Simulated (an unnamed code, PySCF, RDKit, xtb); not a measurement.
# Which structure has the formula CH4BeOS?, part 3 of 3

Given the formula CH4BeOS and nothing else, which arrangement of the atoms is the most stable in the gas at 298.15 K, and what are its properties?

xtb, the unnamed code and PySCF; isolated molecules.

### Step 11. Free energies and the winner

Energies in kcal/mol from c179a; G adds the thermal terms to the CCSD(T)/def2-TZVP energy.

| label | SMILES | spin | PBE0-D3(BJ)/def2-SVP | HF/def2-TZVP | MP2/def2-TZVP | CCSD(T)/def2-TZVP | G | share at equilibrium | T1 |
| --- | --- | --- | --- | --- | --- | --- | --- | --- | --- |
| c179a | C[S][Be][OH] | singlet | 0.0 | 0.0 | 0.0 | 0.0 | 0.0 | 100.0 % | 0.011 |
| c784a | [OH][Be][CH2]S | singlet | 22.1 | 25.5 | 24.3 | 23.6 | 21.7 | < 0.1 % | 0.011 |
| c662a | [BeH][O]CS | singlet | 39.1 | 39.7 | 42.5 | 40.1 | 38.1 | < 0.1 % | 0.012 |

Lowest found: c179a, `C[S][Be][OH]`, a singlet of point group C1. Bond lengths: Be2–O3 1.412 Å, C1–S4 1.833 Å, Be2–S4 1.901 Å, C1–H5 1.098 Å, C1–H6 1.098 Å, C1–H7 1.098 Å, O3–H8 0.954 Å. Angles: O3–Be2–S4 179.1°, C1–S4–Be2 100.6°, Be2–O3–H8 139.7°, S4–C1–H5 106.8°, S4–C1–H6 111.7°, S4–C1–H7 111.8°, H5–C1–H6 108.3°, H5–C1–H7 108.3°, H6–C1–H7 109.8°.

```xyz
8

C    -1.4996   -0.2611   -0.8645
Be    0.0435   -0.0501    1.5502
O     1.2158    0.5457    2.0653
S    -1.5513   -0.8343    0.8755
H    -2.4086   -0.6407   -1.3501
H    -0.6286   -0.6637   -1.3992
H    -1.5035    0.8351   -0.9338
H     2.1393    0.3428    2.1915
```

### Step 12. Density, orbitals and dipole (PBE0/def2-TZVPD)

File input.yaml:

```yaml
basis:
  gaussian:
    orbitals: def2-TZVPD
crystal:
  periodic: [false, false, false]
  atoms:
    - {symbol: C, position_ang: [-1.499552, -0.261085, -0.864497]}
    - {symbol: Be, position_ang: [0.043524, -0.050074, 1.550220]}
    - {symbol: O, position_ang: [1.215778, 0.545674, 2.065265]}
    - {symbol: S, position_ang: [-1.551336, -0.834330, 0.875499]}
    - {symbol: H, position_ang: [-2.408626, -0.640668, -1.350071]}
    - {symbol: H, position_ang: [-0.628620, -0.663741, -1.399184]}
    - {symbol: H, position_ang: [-1.503485, 0.835086, -0.933781]}
    - {symbol: H, position_ang: [2.139326, 0.342793, 2.191456]}
total_charge: 0
output: {forces: true, orbitals: {seedname: orbitals}}
hamiltonian:
  xc: pbe0
```

The run is started by

```
$ dft run input.yaml --threads 1 --pin off --max-ram 2610MiB --events-out events.jsonl --progress --plain --runs-dir runs
```

Output, cut to the lines that bear on the results:

```text
Warning: RAYON_NUM_THREADS=1 ignored (pool sized by the plan → 1); use --threads N
Functional definition: PBE0
  name "PBE0"
[...]
1034 factors; their error is unknown
[...]
mean field -14382.32669272 eV, -528.5407572663 hartree, gradient 3.6e-5 eV, S^2 0.000000; 0 other end points of the search recorded, 0 dependent functions left out
[...]
reference -14382.32673803 eV, -528.5407589313 hartree; 19, 19 occupied and 162, 162 virtual orbitals, 1034 factors
[...]
Atom 3 at    -1.551336    -0.834330     0.875499 Å, force    -0.098462     0.028807    -0.173432 eV/Å
Atom 4 at    -2.408626    -0.640668    -1.350071 Å, force     0.235924     0.092138     0.147971 eV/Å
Atom 5 at    -0.628620    -0.663741    -1.399184 Å, force    -0.235745     0.108335     0.178262 eV/Å
Atom 6 at    -1.503485     0.835086    -0.933781 Å, force     0.006123    -0.312473     0.048183 eV/Å
Atom 7 at     2.139326     0.342793     2.191456 Å, force    -0.271227    -0.018977    -0.064031 eV/Å
Dipole moment:     0.327388     0.033341    -0.236150 e Å
```

Run time: 6.6 s. Hardware: 1 thread of Arm Neoverse V1, shared host.

### Step 13. Frequencies after a tight-binding relaxation (GFN2-xTB)

File start.xyz:

```xyz
8
c179a
C     -1.499552    -0.261085    -0.864497
Be     0.043524    -0.050074     1.550220
O      1.215778     0.545674     2.065265
S     -1.551336    -0.834330     0.875499
H     -2.408626    -0.640668    -1.350071
H     -0.628620    -0.663741    -1.399184
H     -1.503485     0.835086    -0.933781
H      2.139326     0.342793     2.191456
```

The run is started by

```
$ xtb start.xyz --gfn 2 --ohess tight
```

Output, cut to the lines that bear on the results:

```text
[...]
         ::                     SUMMARY                     ::
         :::::::::::::::::::::::::::::::::::::::::::::::::::::
         :: total energy             -12.236098475701 Eh    ::
         :: gradient norm              0.000146805080 Eh/a0 ::
         :: HOMO-LUMO gap              4.228181964148 eV    ::
         ::.................................................::
         :: SCC energy               -12.350556617649 Eh    ::
         :: -> isotropic ES           -0.007442647634 Eh    ::
         :: -> anisotropic ES          0.000118665430 Eh    ::
         :: -> anisotropic XC          0.003814477964 Eh    ::
         :: -> dispersion             -0.003082323018 Eh    ::
         :: repulsion energy           0.114458141948 Eh    ::
         :: add. restraining           0.000000000000 Eh    ::
         :: total charge              -0.000000000000 e     ::
         :::::::::::::::::::::::::::::::::::::::::::::::::::::
[...]
          | TOTAL ENERGY              -12.236098475690 Eh   |
          | TOTAL ENTHALPY            -12.175709261264 Eh   |
          | TOTAL FREE ENERGY         -12.212932019541 Eh   |
          | GRADIENT NORM               0.000146784327 Eh/α |
[...]
```

### Step 14. Electronic excitations (TD-CAM-B3LYP/def2-SVPD)

An in-house driver calls PySCF's response routines at TD-CAM-B3LYP/def2-SVPD; it has no typed input.

Output:

```text
coarse grid: 7344 points
cycle   1  E = -528.3377004007  dE =  2.635e-01  |g| = 7.327e-01  |ddm| = 3.408e+00
cycle   2  E = -528.2341355632  dE =  1.036e-01  |g| = 1.072e+00  |ddm| = 1.456e+00
cycle   3  E = -528.4505003109  dE = -2.164e-01  |g| = 5.671e-02  |ddm| = 7.615e-01
cycle   4  E = -528.4513782953  dE = -8.780e-04  |g| = 2.316e-02  |ddm| = 1.266e-01
cycle   5  E = -528.4515507603  dE = -1.725e-04  |g| = 5.886e-03  |ddm| = 4.423e-02
cycle   6  E = -528.4515632213  dE = -1.246e-05  |g| = 1.736e-03  |ddm| = 1.230e-02
cycle   7  E = -528.4515646296  dE = -1.408e-06  |g| = 7.648e-04  |ddm| = 4.518e-03
final grid: 66680 points
cycle   8  E = -528.5072395943  dE = -2.421e-05  |g| = 2.458e-03  |ddm| = 2.452e-02
cycle   9  E = -528.5072397052  dE = -1.109e-07  |g| = 2.434e-03  |ddm| = 6.244e-03
cycle  10  E = -528.5072411509  dE = -1.446e-06  |g| = 2.369e-04  |ddm| = 2.788e-03
cycle  11  E = -528.5072411616  dE = -1.069e-08  |g| = 1.756e-04  |ddm| = 3.917e-04
cycle  12  E = -528.5072411677  dE = -6.095e-09  |g| = 2.948e-05  |ddm| = 1.733e-04
cycle  13  E = -528.5072411680  dE = -3.234e-10  |g| = 7.628e-06  |ddm| = 5.867e-05
converged SCF energy = -528.5072411680

Static polarisability (au): isotropic 52.727, principal 44.623 50.571 62.988

Singlet excitations
state   eV       nm        f      main configurations
  1   5.1947    238.7   0.00019   H->L+1 0.81, H->L+4 0.09
  2   5.6583    219.1   0.03427   H->L 0.76, H->L+2 0.09, H->L+3 0.09
  3   6.4664    191.7   0.04634   H->L+2 0.45, H->L+3 0.16, H->L+5 0.14
  4   6.8542    180.9   0.02283   H-1->L+1 0.50, H->L+2 0.28
  5   6.9131    179.3   0.02882   H->L+3 0.55, H-1->L+1 0.20, H->L 0.08
  6   7.1807    172.7   0.08711   H-1->L 0.69, H-1->L+3 0.10, H-1->L+2 0.09
  7   7.3473    168.7   0.00006   H->L+6 0.53, H->L+4 0.19, H->L+7 0.15
  8   7.5561    164.1   0.01837   H->L+4 0.48, H->L+6 0.11, H->L+5 0.10

Triplet excitations (Tamm-Dancoff, eV): 4.8444 5.4108 5.7855
```

The roots found:

| excited state | energy (eV) | strength |
| --- | --- | --- |
| 1 | 5.195 | 0.0002 |
| 2 | 5.658 | 0.0343 |
| 3 | 6.466 | 0.0463 |
| 4 | 6.854 | 0.0228 |
| 5 | 6.913 | 0.0288 |
| 6 | 7.181 | 0.0871 |
| 7 | 7.347 | 0.0001 |
| 8 | 7.556 | 0.0184 |

### Step 15. NMR shieldings (GIAO PBE0/pcSseg-1)

An in-house driver calls PySCF's response routines at GIAO PBE0/pcSseg-1; it has no typed input.

Output:

```text
coarse grid: 7344 points
cycle   1  E = -528.2967210839  dE =  2.529e-01  |g| = 7.754e-01  |ddm| = 2.437e+00
cycle   2  E = -528.0635404495  dE =  2.332e-01  |g| = 1.339e+00  |ddm| = 1.127e+00
cycle   3  E = -528.4072084540  dE = -3.437e-01  |g| = 1.086e-01  |ddm| = 7.515e-01
cycle   4  E = -528.4100262978  dE = -2.818e-03  |g| = 3.752e-02  |ddm| = 1.427e-01
cycle   5  E = -528.4103533129  dE = -3.270e-04  |g| = 7.476e-03  |ddm| = 4.557e-02
cycle   6  E = -528.4103660753  dE = -1.276e-05  |g| = 1.916e-03  |ddm| = 8.955e-03
cycle   7  E = -528.4103671431  dE = -1.068e-06  |g| = 5.270e-04  |ddm| = 2.376e-03
final grid: 66680 points
cycle   8  E = -528.4360886872  dE = -2.442e-05  |g| = 6.546e-03  |ddm| = 1.558e-02
cycle   9  E = -528.4360807367  dE =  7.950e-06  |g| = 8.991e-03  |ddm| = 1.007e-02
cycle  10  E = -528.4360976007  dE = -1.686e-05  |g| = 7.871e-04  |ddm| = 5.843e-03
cycle  11  E = -528.4360977126  dE = -1.120e-07  |g| = 1.849e-04  |ddm| = 6.241e-04
cycle  12  E = -528.4360977200  dE = -7.398e-09  |g| = 6.098e-05  |ddm| = 2.040e-04
cycle  13  E = -528.4360977209  dE = -9.244e-10  |g| = 1.402e-05  |ddm| = 5.830e-05
converged SCF energy = -528.4360977209

GIAO shielding tensors (ppm)
atom      isotropic    diamagn.    paramagn.     s11        s22        s33       span
  0 C      175.062     249.456     -74.394    165.708    168.603    190.875     25.167
  1 Be      99.838     147.853     -48.015     67.371     72.859    159.284     91.913
  2 O      288.386     392.300    -103.914    208.992    274.151    382.015    173.024
  3 S      742.026    1057.406    -315.379    665.751    694.410    865.917    200.165
  4 H       29.427      28.502       0.925     23.703     26.876     37.700     13.998
  5 H       29.293      30.767      -1.473     23.317     27.386     37.176     13.859
  6 H       29.266      30.168      -0.902     23.254     27.383     37.161     13.907
  7 H       29.045      31.360      -2.316     21.657     21.880     43.598     21.941
```

Isotropic shieldings, averaged over atoms that the bond graph makes equivalent (absolute, not shifts):

| atoms | shielding (ppm) |
| --- | --- |
| C1 | 175.1 |
| Be2 | 99.8 |
| O3 | 288.4 |
| S4 | 742.0 |
| H5, H6, H7 | 29.33 |
| H8 | 29.04 |

### Step 16. The cation at the same geometry (PBE0/def2-TZVPD)

Changes to input.yaml since step 12:

```diff
@@ -1,4 +1 @@
-basis:
-  gaussian:
-    orbitals: def2-TZVPD
 crystal:
@@ -14,5 +11,10 @@
     - {symbol: H, position_ang: [2.139326, 0.342793, 2.191456]}
-total_charge: 0
-output: {forces: true, orbitals: {seedname: orbitals}}
+basis:
+  gaussian:
+    orbitals: def2-TZVPD
+total_charge: 1
+magnetization:
+  spin_polarized: true
+  initial_magnetization: 1
 hamiltonian:
-  xc: pbe0
+  xc: {name: PBE0}
```

The run is started by

```
$ dft run input.yaml --threads 1 --pin off --max-ram 2610MiB --events-out events.jsonl --progress --plain --runs-dir runs
```

Output, cut to the lines that bear on the results:

```text
Warning: RAYON_NUM_THREADS=1 ignored (pool sized by the plan → 1); use --threads N
Functional definition: PBE0
  name "PBE0"
[...]
1034 factors; their error is unknown
[...]
mean field -14373.18655102 eV, -528.2048632542 hartree, gradient 6.8e-5 eV, S^2 0.755558; 2 other end points of the search recorded, 0 dependent functions left out
reference -14373.18658993 eV, -528.2048646842 hartree; 19, 18 occupied and 162, 163 virtual orbitals, 1034 factors
Total energy: -14373.18658993 eV, -528.2048646842 hartree
```

Run time: 12 s. Hardware: 1 thread of Arm Neoverse V1, shared host.

Difference from the parent: 9.14 eV.

### Step 17. The anion at the same geometry (PBE0/def2-TZVPD)

Changes to input.yaml since step 16:

```diff
@@ -12,9 +12,6 @@
 basis:
-  gaussian:
-    orbitals: def2-TZVPD
-total_charge: 1
-magnetization:
-  spin_polarized: true
-  initial_magnetization: 1
-hamiltonian:
-  xc: {name: PBE0}
+  gaussian: {orbitals: def2-TZVPD}
+total_charge: -1
+magnetization: {spin_polarized: true, initial_magnetization: 1}
+hamiltonian: {xc: {name: PBE0}}
+scf: {lower_state_search: "off"}
```

The run is started by

```
$ dft run input.yaml --threads 1 --pin off --max-ram 2610MiB --events-out events.jsonl --progress --plain --runs-dir runs
```

Output, cut to the lines that bear on the results:

```text
Warning: RAYON_NUM_THREADS=1 ignored (pool sized by the plan → 1); use --threads N
Functional definition: PBE0
  name "PBE0"
[...]
1034 factors; their error is unknown
[...]
mean field -14381.79264633 eV, -528.5211314233 hartree, gradient 5.8e-6 eV, S^2 0.750425; 0 other end points of the search recorded, 0 dependent functions left out
reference -14381.79268281 eV, -528.5211327641 hartree; 20, 19 occupied and 161, 162 virtual orbitals, 1034 factors
Total energy: -14381.79268281 eV, -528.5211327641 hartree
Checks for a lower state left out: stability, starts, cluster_reference, orbital_swaps, neighbouring_geometries, increment
```

Wall time 9 s (1 thread of Arm Neoverse V1, shared host).

Parent less the species with the added electron: -0.53 eV. The extra electron isn't bound at this geometry, so the number measures the basis, not the molecule.

### Step 18. The triplet at the same geometry (PBE0/def2-TZVPD)

Changes to input.yaml since step 17:

```diff
@@ -12,6 +12,9 @@
 basis:
-  gaussian: {orbitals: def2-TZVPD}
-total_charge: -1
-magnetization: {spin_polarized: true, initial_magnetization: 1}
-hamiltonian: {xc: {name: PBE0}}
-scf: {lower_state_search: "off"}
+  gaussian:
+    orbitals: def2-TZVPD
+hamiltonian:
+  xc: {name: PBE0}
+magnetization:
+  spin_polarized: true
+  initial_magnetization: 2
+total_charge: 0
```

The run is started by

```
$ dft run input.yaml --threads 1 --pin off --max-ram 2610MiB --events-out events.jsonl --progress --plain --runs-dir runs
```

Output, cut to the lines that bear on the results:

```text
Warning: RAYON_NUM_THREADS=1 ignored (pool sized by the plan → 1); use --threads N
Functional definition: PBE0
  name "PBE0"
[...]
1034 factors; their error is unknown
[...]
mean field -14377.63616853 eV, -528.3683836815 hartree, gradient 2.5e-5 eV, S^2 2.005929; 7 other end points of the search recorded, 0 dependent functions left out
reference -14377.63622434 eV, -528.3683857328 hartree; 20, 18 occupied and 161, 163 virtual orbitals, 1034 factors
Total energy: -14377.63622434 eV, -528.3683857328 hartree
```

Wall time 21 s (1 thread of Arm Neoverse V1, shared host).

It lies 4.69 eV above the singlet.

### Step 19. Stability of the closed-shell solution (PBE0/def2-SVP)

File input.py:

```python
# C[S][Be][OH]
from pyscf import gto, dft

mol = gto.M(
    atom='''
C     -1.499552    -0.261085    -0.864497
Be     0.043524    -0.050074     1.550220
O      1.215778     0.545674     2.065265
S     -1.551336    -0.834330     0.875499
H     -2.408626    -0.640668    -1.350071
H     -0.628620    -0.663741    -1.399184
H     -1.503485     0.835086    -0.933781
H      2.139326     0.342793     2.191456
''',
    charge=0,
    max_memory=1860,
    verbose=3,
    basis='def2-svp',
)

mf = dft.RKS(mol)
mf.xc = 'pbe0'
mf = mf.density_fit(auxbasis='def2-universal-jkfit')
mf.max_cycle = 100
mf.grids.level = 3
mf.kernel()
if not mf.converged:
    mf = mf.newton().run(mf.mo_coeff, mf.mo_occ)

etot = mf.e_tot
print('E = %.10f Eh' % etot)
mo_i, mo_e, stable_i, stable_e = mf.stability(internal=True, external=True, return_status=True)
print('stable: internal', stable_i, 'external', stable_e)
```

The run is started by

```
$ OMP_NUM_THREADS=1 python input.py
```

Output:

```text
converged SCF energy = -528.243259806806
E = -528.2432598068 Eh
<class 'pyscf.df.df_jk.DFRKS'> wavefunction is stable in the internal stability analysis
<class 'pyscf.df.df_jk.DFRKS'> wavefunction is stable in the real -> complex stability analysis
<class 'pyscf.df.df_jk.DFRKS'> wavefunction is stable in the RHF/RKS -> UHF/UKS stability analysis
stable: internal True external True
```

### Step 20. Results

This closing draws on all 3 parts.

```
                                                       quantity                                                                     value
                                         lowest structure found                                                 C[S][Be][OH], singlet, C1
                                                  next finalist                        [OH][Be][CH2]S, singlet, 21.7 kcal/mol higher in G
                      share at equilibrium, among the finalists                                                                   100.0 %
                                                         funnel  85 starts, 55 minima at GFN2-xTB, 14 screening runs, 3 relaxed, 3 ranked
harmonic wavenumbers, lowest and highest (PBE0-D3(BJ)/def2-SVP)                                                          76 and 4066 cm⁻¹
                            rotational constants, same geometry                                              0.493, 0.09599, 0.08189 cm⁻¹
                                dipole moment (PBE0/def2-TZVPD)                                                                    1.95 D
                                  HOMO energy (PBE0/def2-TZVPD)                                                                  -6.88 eV
                                  LUMO energy (PBE0/def2-TZVPD)                                                                  -0.45 eV
                                HOMO–LUMO gap (PBE0/def2-TZVPD)                                                                   6.43 eV
                     lowest excitation (TD-CAM-B3LYP/def2-SVPD)                                                       5.19 eV (f = 0.000)
                   strongest of the states computed, same level                                                       7.18 eV (f = 0.087)
            lowest triplet excitation, same level, Tamm-Dancoff                                                                   4.84 eV
                                     vertical ionisation energy                                                                   9.14 eV
                                     vertical electron affinity                        -0.53 eV (unbound: the value depends on the basis)
                                  vertical triplet less singlet                                                                  +4.69 eV
```

What this shows: `C[S][Be][OH]` comes out lowest. Among the finalists first place is clear (21.7 kcal/mol); structures outside the list aren't covered. PBE0-D3(BJ)/def2-SVP, HF/def2-TZVP and MP2/def2-TZVP already put its bonding pattern lowest among the structures in one piece. The search is not exhaustive (a finite list of starts, one conformer a finalist), so a lower isomer can't be ruled out. Patterns outside the rules of the enumeration were met only by chance. The lowest isomer need not be the one that is made and kept in a bottle, which depends on barriers.
